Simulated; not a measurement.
# B started at a bond centre in orthorhombic Pca2_1 HfO2, 97 atoms, charge 0

Aim: let the atoms about the defect relax, then read the frontier levels and the spin by PBEsol and r²SCAN.

Program: an electronic-structure code, PAW, plane waves. These are calculated values, not measurements.

### Step 1. Starting point

97 atoms (32 Hf, 64 O, 1 B); a = 10.457 Å, b = 10.035 Å, c = 10.083 Å, α = 90.00°, β = 90.00°, γ = 90.00°. All atoms were shaken off their sites by about 0.02 Å along each axis; atoms next to an added one may be pushed further to make room. Defect site 1: (0.475, 0.549, 0.589). Starting moments add up to 1 μB.

The runs, in order: (2) PBEsol relaxation at the single k point (¼, ¼, ¼), on 1 × NVIDIA GB200 with 8 threads of Arm Neoverse-V2; (3) r²SCAN single point at the single k point (¼, ¼, ¼), on 1 × NVIDIA GB200 with 8 threads of Arm Neoverse-V2.

### Step 2. PBEsol relaxation in the fixed cell

File in.yaml:

```yaml
crystal:
  lattice:
    - [10.456577, 0.000000, 0.000000]
    - [0.000000, 10.034553, 0.000000]
    - [0.000000, 0.000000, 10.083143]
  atoms:
    - { symbol: Hf, position: [0.018111, 0.131529, 0.123955] }
    - { symbol: Hf, position: [0.016451, 0.136534, 0.622314] }
    - { symbol: Hf, position: [0.019394, 0.635398, 0.123777] }
    - { symbol: Hf, position: [0.020113, 0.635582, 0.623105] }
    - { symbol: Hf, position: [0.518217, 0.134518, 0.124589] }
    - { symbol: Hf, position: [0.517223, 0.131652, 0.627332] }
    - { symbol: Hf, position: [0.516426, 0.631658, 0.126877] }
    - { symbol: Hf, position: [0.548599, 0.703380, 0.648822], spin: 0.167 }
    - { symbol: Hf, position: [0.485179, 0.366579, 0.371978] }
    - { symbol: Hf, position: [0.483696, 0.367084, 0.871786] }
    - { symbol: Hf, position: [0.487942, 0.864637, 0.373241] }
    - { symbol: Hf, position: [0.485732, 0.866870, 0.876118] }
    - { symbol: Hf, position: [0.982001, 0.363228, 0.375225] }
    - { symbol: Hf, position: [0.983402, 0.367007, 0.872709] }
    - { symbol: Hf, position: [0.983158, 0.866199, 0.374816] }
    - { symbol: Hf, position: [0.985810, 0.865170, 0.870934] }
    - { symbol: Hf, position: [0.265212, 0.365849, 0.126357] }
    - { symbol: Hf, position: [0.267257, 0.369317, 0.626115] }
    - { symbol: Hf, position: [0.264821, 0.869398, 0.124392] }
    - { symbol: Hf, position: [0.264456, 0.865837, 0.623330] }
    - { symbol: Hf, position: [0.766079, 0.363099, 0.123864] }
    - { symbol: Hf, position: [0.765336, 0.366180, 0.624470] }
    - { symbol: Hf, position: [0.766938, 0.866350, 0.127156] }
    - { symbol: Hf, position: [0.769634, 0.868263, 0.625513] }
    - { symbol: Hf, position: [0.235010, 0.132636, 0.373265] }
    - { symbol: Hf, position: [0.234213, 0.132323, 0.877186] }
    - { symbol: Hf, position: [0.235449, 0.633638, 0.374830] }
    - { symbol: Hf, position: [0.234507, 0.633808, 0.877645] }
    - { symbol: Hf, position: [0.736044, 0.133590, 0.373644] }
    - { symbol: Hf, position: [0.733523, 0.133321, 0.873610] }
    - { symbol: Hf, position: [0.734332, 0.636019, 0.374971] }
    - { symbol: Hf, position: [0.734894, 0.634599, 0.873827] }
    - { symbol: O, position: [0.179855, 0.035628, 0.054481] }
    - { symbol: O, position: [0.186872, 0.037517, 0.557277] }
    - { symbol: O, position: [0.184394, 0.537967, 0.056077] }
    - { symbol: O, position: [0.183083, 0.536399, 0.554688] }
    - { symbol: O, position: [0.685911, 0.035533, 0.055633] }
    - { symbol: O, position: [0.684410, 0.038181, 0.558136] }
    - { symbol: O, position: [0.681350, 0.533661, 0.055957] }
    - { symbol: O, position: [0.682948, 0.533495, 0.552264], spin: 0.167 }
    - { symbol: O, position: [0.315755, 0.462955, 0.307948] }
    - { symbol: O, position: [0.318236, 0.464382, 0.804091] }
    - { symbol: O, position: [0.319860, 0.964029, 0.306584] }
    - { symbol: O, position: [0.316559, 0.962748, 0.804780] }
    - { symbol: O, position: [0.818372, 0.463145, 0.303567] }
    - { symbol: O, position: [0.816968, 0.464401, 0.803910] }
    - { symbol: O, position: [0.814809, 0.967517, 0.305481] }
    - { symbol: O, position: [0.818225, 0.965990, 0.804877] }
    - { symbol: O, position: [0.432710, 0.462468, 0.054384] }
    - { symbol: O, position: [0.399547, 0.396329, 0.526008], spin: 0.167 }
    - { symbol: O, position: [0.434145, 0.965340, 0.054818] }
    - { symbol: O, position: [0.433803, 0.964197, 0.553820] }
    - { symbol: O, position: [0.937214, 0.462767, 0.051780] }
    - { symbol: O, position: [0.934450, 0.464900, 0.555634] }
    - { symbol: O, position: [0.936659, 0.965140, 0.054376] }
    - { symbol: O, position: [0.934484, 0.963300, 0.552208] }
    - { symbol: O, position: [0.069595, 0.036727, 0.304266] }
    - { symbol: O, position: [0.065917, 0.034763, 0.805172] }
    - { symbol: O, position: [0.066008, 0.536103, 0.306340] }
    - { symbol: O, position: [0.067229, 0.534914, 0.806041] }
    - { symbol: O, position: [0.564682, 0.036531, 0.302605] }
    - { symbol: O, position: [0.565313, 0.037411, 0.804785] }
    - { symbol: O, position: [0.567116, 0.536273, 0.303546] }
    - { symbol: O, position: [0.565142, 0.532533, 0.803235], spin: 0.167 }
    - { symbol: O, position: [0.382384, 0.228733, 0.251215] }
    - { symbol: O, position: [0.381659, 0.229890, 0.750922] }
    - { symbol: O, position: [0.385774, 0.727928, 0.249874] }
    - { symbol: O, position: [0.382820, 0.729318, 0.749320] }
    - { symbol: O, position: [0.883105, 0.232048, 0.247899] }
    - { symbol: O, position: [0.883759, 0.230785, 0.747481] }
    - { symbol: O, position: [0.885622, 0.729306, 0.250267] }
    - { symbol: O, position: [0.883960, 0.731144, 0.745286] }
    - { symbol: O, position: [0.132277, 0.270447, 0.244875] }
    - { symbol: O, position: [0.132160, 0.266795, 0.747893] }
    - { symbol: O, position: [0.130381, 0.769612, 0.248853] }
    - { symbol: O, position: [0.132215, 0.769375, 0.749593] }
    - { symbol: O, position: [0.633656, 0.266927, 0.250619] }
    - { symbol: O, position: [0.632515, 0.271784, 0.752221] }
    - { symbol: O, position: [0.633849, 0.768317, 0.249958] }
    - { symbol: O, position: [0.634341, 0.768675, 0.748400] }
    - { symbol: O, position: [0.113387, 0.269142, 0.494066] }
    - { symbol: O, position: [0.117966, 0.268014, 0.998966] }
    - { symbol: O, position: [0.120221, 0.769486, 0.501042] }
    - { symbol: O, position: [0.116031, 0.772028, 0.996354] }
    - { symbol: O, position: [0.614273, 0.270830, 0.498388] }
    - { symbol: O, position: [0.620421, 0.268296, 0.999718] }
    - { symbol: O, position: [0.618296, 0.769971, 0.500255] }
    - { symbol: O, position: [0.616846, 0.769949, 0.000934] }
    - { symbol: O, position: [0.365632, 0.229001, 0.499870] }
    - { symbol: O, position: [0.368252, 0.232211, 0.000959] }
    - { symbol: O, position: [0.367008, 0.727350, 0.496280], spin: 0.167 }
    - { symbol: O, position: [0.369029, 0.730007, 0.001328] }
    - { symbol: O, position: [0.862823, 0.227230, 0.493012] }
    - { symbol: O, position: [0.867957, 0.230832, 0.994530] }
    - { symbol: O, position: [0.866117, 0.728935, 0.498491] }
    - { symbol: O, position: [0.864272, 0.728748, 0.001443] }
    - { symbol: B, position: [0.474882, 0.550745, 0.591622], spin: 0.167 }
  symmetry: { detect: false }
kpoints:
  mp_grid: { grid: [1, 1, 1], shift: [0.25, 0.25, 0.25] }
hamiltonian:
  xc: pbesol
magnetization:
  spin_polarized: true
scf:
  occupations: { method: fermi_dirac, width: 0.01 }
relax:
  f_tol: 0.03
  max_steps: 80
  escape_saddle: false
  adjacent_minimum: "off"
output:
  forces: true
  eigenvalues: true
  populations: true
```

On the command line:

```sh
$ dft run in.yaml --threads 8 --pin off --max-ram 118750MiB --runs-dir r --events-out ev --progress --plain --backend cuda --devices 0, --max-vram 170GiB
```

From the report of the run (the log itself wasn't saved):

```tsv
item	value
plane waves	20751
k points	1
bands	733
electrons	1219
SCF iterations of the last step	7
free energy (eV)	-535354.9507
E at zero smearing (eV)	-535354.9507
Fermi energy (eV)	18.642
magnetisation (μB)	1.000
largest force (eV/Å)	0.028 on atom 9
```

Run time: 44 s. Hardware: 1 × NVIDIA GB200 with 8 threads of Arm Neoverse-V2, shared host; peak host memory 2.3 GiB.

Recorded steps of the relaxation, one in 2:

```tsv
accepted step	energy change (eV)	largest force component (eV/Å)	SCF cycles
1	0.000	22.786	13
3	-15.038	5.045	7
5	-16.544	1.306	7
7	-16.850	0.932	5
9	-17.120	1.968	5
11	-17.665	2.480	6
13	-18.345	0.993	6
15	-18.471	0.317	7
17	-18.654	0.681	5
19	-18.740	0.238	9
21	-18.786	0.846	5
23	-18.982	0.588	9
25	-19.017	0.027	7
```

Largest shifts, less the median shift:

```tsv
atom	shift (Å)	dx	dy	dz
O50	1.472	0.592	0.506	1.249
B97	1.175	0.536	-0.854	-0.604
Hf8	0.600	-0.384	-0.457	-0.056
O64	0.413	-0.041	0.262	0.317
O42	0.313	-0.182	-0.096	0.236
Hf9	0.301	0.027	-0.026	-0.298
O40	0.300	-0.243	-0.166	0.061
O63	0.225	0.112	-0.050	-0.188
```

Distances from the placed atom B97:

```tsv
atom	before (Å)	after (Å)	own shift (Å)
O50	1.860	1.411	1.469
O40	2.218	1.512	0.304
Hf9	2.886	2.202	0.302
Hf8	1.809	2.237	0.601
O85	3.301	2.304	0.138
O63	3.064	2.631	0.220
O89	3.547	2.794	0.159
Hf22	3.573	2.942	0.121
```

At the single k point (¼, ¼, ¼) the filled levels end at 18.315 eV and the empty ones begin at 18.970 eV, a spacing of 0.66 eV. This point lies off Γ, so the spacing can exceed the gap by much.

Where the spin sits (Löwdin, μB): Hf8 +0.34, B97 +0.32, Hf9 +0.06, O85 +0.04, O50 +0.03, O40 +0.02.

### Step 3. Single point with r²SCAN

File in.yaml:

```yaml
crystal:
  lattice:
    - [10.456577, 0.000000, 0.000000]
    - [0.000000, 10.034553, 0.000000]
    - [0.000000, 0.000000, 10.083143]
  atoms:
    - { symbol: Hf, position: [0.016637, 0.135114, 0.123156] }
    - { symbol: Hf, position: [0.017562, 0.132836, 0.621257] }
    - { symbol: Hf, position: [0.016624, 0.634360, 0.126695] }
    - { symbol: Hf, position: [0.016878, 0.634046, 0.623740] }
    - { symbol: Hf, position: [0.517301, 0.136014, 0.115020] }
    - { symbol: Hf, position: [0.515576, 0.137924, 0.618692] }
    - { symbol: Hf, position: [0.519080, 0.635169, 0.116245] }
    - { symbol: Hf, position: [0.510932, 0.658525, 0.643014], spin: 0.167 }
    - { symbol: Hf, position: [0.486838, 0.364621, 0.342171] }
    - { symbol: Hf, position: [0.481158, 0.374102, 0.864861] }
    - { symbol: Hf, position: [0.483716, 0.867209, 0.374931] }
    - { symbol: Hf, position: [0.481749, 0.873162, 0.879229] }
    - { symbol: Hf, position: [0.984253, 0.366200, 0.371519] }
    - { symbol: Hf, position: [0.981481, 0.367834, 0.872677] }
    - { symbol: Hf, position: [0.985337, 0.864989, 0.373399] }
    - { symbol: Hf, position: [0.983051, 0.867810, 0.873220] }
    - { symbol: Hf, position: [0.266114, 0.365313, 0.115918] }
    - { symbol: Hf, position: [0.264432, 0.362031, 0.629438] }
    - { symbol: Hf, position: [0.265616, 0.867179, 0.127850] }
    - { symbol: Hf, position: [0.262058, 0.870241, 0.626288] }
    - { symbol: Hf, position: [0.766936, 0.369000, 0.120568] }
    - { symbol: Hf, position: [0.771268, 0.356324, 0.621349] }
    - { symbol: Hf, position: [0.766774, 0.868666, 0.122956] }
    - { symbol: Hf, position: [0.768686, 0.867603, 0.621645] }
    - { symbol: Hf, position: [0.234737, 0.137516, 0.371386] }
    - { symbol: Hf, position: [0.232952, 0.135150, 0.872950] }
    - { symbol: Hf, position: [0.239465, 0.631367, 0.375372] }
    - { symbol: Hf, position: [0.229117, 0.635120, 0.879075] }
    - { symbol: Hf, position: [0.733542, 0.131585, 0.369736] }
    - { symbol: Hf, position: [0.731961, 0.135710, 0.871309] }
    - { symbol: Hf, position: [0.730991, 0.636344, 0.368466] }
    - { symbol: Hf, position: [0.736780, 0.636673, 0.875904] }
    - { symbol: O, position: [0.184811, 0.036821, 0.056005] }
    - { symbol: O, position: [0.185884, 0.040000, 0.554856] }
    - { symbol: O, position: [0.182382, 0.538797, 0.060468] }
    - { symbol: O, position: [0.193336, 0.535585, 0.559332] }
    - { symbol: O, position: [0.684574, 0.038182, 0.051720] }
    - { symbol: O, position: [0.684253, 0.035137, 0.554001] }
    - { symbol: O, position: [0.692555, 0.542442, 0.056102] }
    - { symbol: O, position: [0.658799, 0.517665, 0.558074], spin: 0.167 }
    - { symbol: O, position: [0.316677, 0.462285, 0.298932] }
    - { symbol: O, position: [0.299927, 0.455515, 0.827291] }
    - { symbol: O, position: [0.314521, 0.961283, 0.310244] }
    - { symbol: O, position: [0.313491, 0.965093, 0.808410] }
    - { symbol: O, position: [0.816850, 0.463825, 0.306817] }
    - { symbol: O, position: [0.812406, 0.464630, 0.801696] }
    - { symbol: O, position: [0.817515, 0.961700, 0.305735] }
    - { symbol: O, position: [0.816995, 0.966430, 0.803441] }
    - { symbol: O, position: [0.436294, 0.461046, 0.058825] }
    - { symbol: O, position: [0.455267, 0.447481, 0.649685], spin: 0.167 }
    - { symbol: O, position: [0.433257, 0.964422, 0.057620] }
    - { symbol: O, position: [0.434377, 0.965516, 0.557994] }
    - { symbol: O, position: [0.936003, 0.464860, 0.054228] }
    - { symbol: O, position: [0.930982, 0.464308, 0.555289] }
    - { symbol: O, position: [0.933818, 0.966430, 0.054827] }
    - { symbol: O, position: [0.936959, 0.961147, 0.554287] }
    - { symbol: O, position: [0.066730, 0.036072, 0.304840] }
    - { symbol: O, position: [0.065831, 0.036663, 0.802880] }
    - { symbol: O, position: [0.067282, 0.537815, 0.310464] }
    - { symbol: O, position: [0.061686, 0.538509, 0.805432] }
    - { symbol: O, position: [0.565624, 0.034927, 0.301624] }
    - { symbol: O, position: [0.563480, 0.040560, 0.805957] }
    - { symbol: O, position: [0.576893, 0.531974, 0.284688] }
    - { symbol: O, position: [0.560302, 0.559351, 0.834423], spin: 0.167 }
    - { symbol: O, position: [0.374453, 0.217310, 0.238822] }
    - { symbol: O, position: [0.377026, 0.222316, 0.746111] }
    - { symbol: O, position: [0.386536, 0.727759, 0.252538] }
    - { symbol: O, position: [0.373055, 0.736318, 0.758572] }
    - { symbol: O, position: [0.882841, 0.230535, 0.247335] }
    - { symbol: O, position: [0.882191, 0.229535, 0.747275] }
    - { symbol: O, position: [0.881277, 0.728729, 0.250201] }
    - { symbol: O, position: [0.883030, 0.731006, 0.747959] }
    - { symbol: O, position: [0.131594, 0.272972, 0.247300] }
    - { symbol: O, position: [0.128947, 0.271124, 0.747501] }
    - { symbol: O, position: [0.134115, 0.768851, 0.251744] }
    - { symbol: O, position: [0.129283, 0.771503, 0.750296] }
    - { symbol: O, position: [0.636313, 0.263163, 0.238542] }
    - { symbol: O, position: [0.632050, 0.271511, 0.743616] }
    - { symbol: O, position: [0.633002, 0.771875, 0.249041] }
    - { symbol: O, position: [0.634370, 0.780824, 0.751539] }
    - { symbol: O, position: [0.118113, 0.271711, 0.498438] }
    - { symbol: O, position: [0.116240, 0.270674, 0.997071] }
    - { symbol: O, position: [0.117047, 0.768951, 0.500586] }
    - { symbol: O, position: [0.115719, 0.771694, 0.001790] }
    - { symbol: O, position: [0.621755, 0.264388, 0.489187] }
    - { symbol: O, position: [0.617783, 0.276184, 0.991761] }
    - { symbol: O, position: [0.619834, 0.768939, 0.499716] }
    - { symbol: O, position: [0.620012, 0.777837, 0.000437] }
    - { symbol: O, position: [0.370132, 0.242818, 0.493597] }
    - { symbol: O, position: [0.370405, 0.230822, 0.992417] }
    - { symbol: O, position: [0.364864, 0.734801, 0.506264], spin: 0.167 }
    - { symbol: O, position: [0.365438, 0.731420, 0.003494] }
    - { symbol: O, position: [0.871463, 0.224680, 0.496512] }
    - { symbol: O, position: [0.866795, 0.231734, 0.997086] }
    - { symbol: O, position: [0.865339, 0.724816, 0.499550] }
    - { symbol: O, position: [0.869030, 0.733005, 0.000403] }
    - { symbol: B, position: [0.525253, 0.466344, 0.531527], spin: 0.167 }
  symmetry: { detect: false }
kpoints:
  mp_grid: { grid: [1, 1, 1], shift: [0.25, 0.25, 0.25] }
hamiltonian:
  xc: r2scan
magnetization:
  spin_polarized: true
scf:
  occupations: { method: fermi_dirac, width: 0.01 }
output:
  forces: true
  eigenvalues: true
  populations: true
  eigenstates: { kpoints: [[0.25, 0.25, 0.25]], e_range: [-6.0, 6.0], localisation: true }
```

On the command line:

```sh
$ dft run in.yaml --threads 8 --pin off --max-ram 118750MiB --runs-dir r --events-out ev --progress --plain --backend cuda --devices 0, --max-vram 170GiB
```

Only the run's report was kept, not its log:

```tsv
item	value
plane waves	26847
k points	1
bands	733
electrons	1219
SCF iterations	18
free energy (eV)	-540195.0154
E at zero smearing (eV)	-540195.0154
Fermi energy (eV)	18.865
magnetisation (μB)	1.000
largest force (eV/Å)	0.364 on atom 97
```

It took 9.7 s on 1 × NVIDIA GB200 with 8 threads of Arm Neoverse-V2, shared host; peak host memory 3.6 GiB.

At the single k point (¼, ¼, ¼) the filled levels end at 18.234 eV and the empty ones begin at 19.497 eV, a spacing of 1.26 eV. This point lies off Γ, so the spacing can exceed the gap by much.

The states next to the gap (eigenstates.tsv), from the top filled level:

```tsv
level (eV)	spin	filling	atoms sharing it	main element	its share	largest atom
0.00	up	1.00	6.1	Hf	0.36	B97 (0.31)
1.26	down	0.00	10.8	Hf	0.45	B97 (0.20)
1.55	up	0.00	47.9	Hf	0.62	–
1.55	down	0.00	46.8	Hf	0.62	–
1.63	up	0.00	36.3	Hf	0.62	–
1.65	down	0.00	36.8	Hf	0.62	–
1.72	up	0.00	56.2	Hf	0.61	–
1.74	down	0.00	46.8	Hf	0.62	–
```

On these atoms r²SCAN leaves forces up to 0.36 eV/Å (on B97), as they were relaxed at another level of theory (and may have been on other k points).

Largest Löwdin moments: Hf8 +0.36, B97 +0.35, Hf9 +0.05, O85 +0.04, O50 +0.02, O40 +0.02.

### Step 4. What came out

```
             level         time  top filled to lowest empty (eV)  moment (μB)
PBEsol, relaxation   44 s (GPU)                             0.66         1.00
            r²SCAN  9.7 s (GPU)                             1.26         1.00
```

```
            quantity                               value
          relaxation  25 recorded steps, 19.02 eV gained
       largest shift                        1.47 Å (O50)
largest local moment                      +0.36 μB on Hf
```

**What this shows.** The relaxation lowers the energy by 19.02 eV; the largest shift is 1.47 Å (O50). A shift this large means that the defect left the place where it started, so the values belong to the end structure, not to the one named.
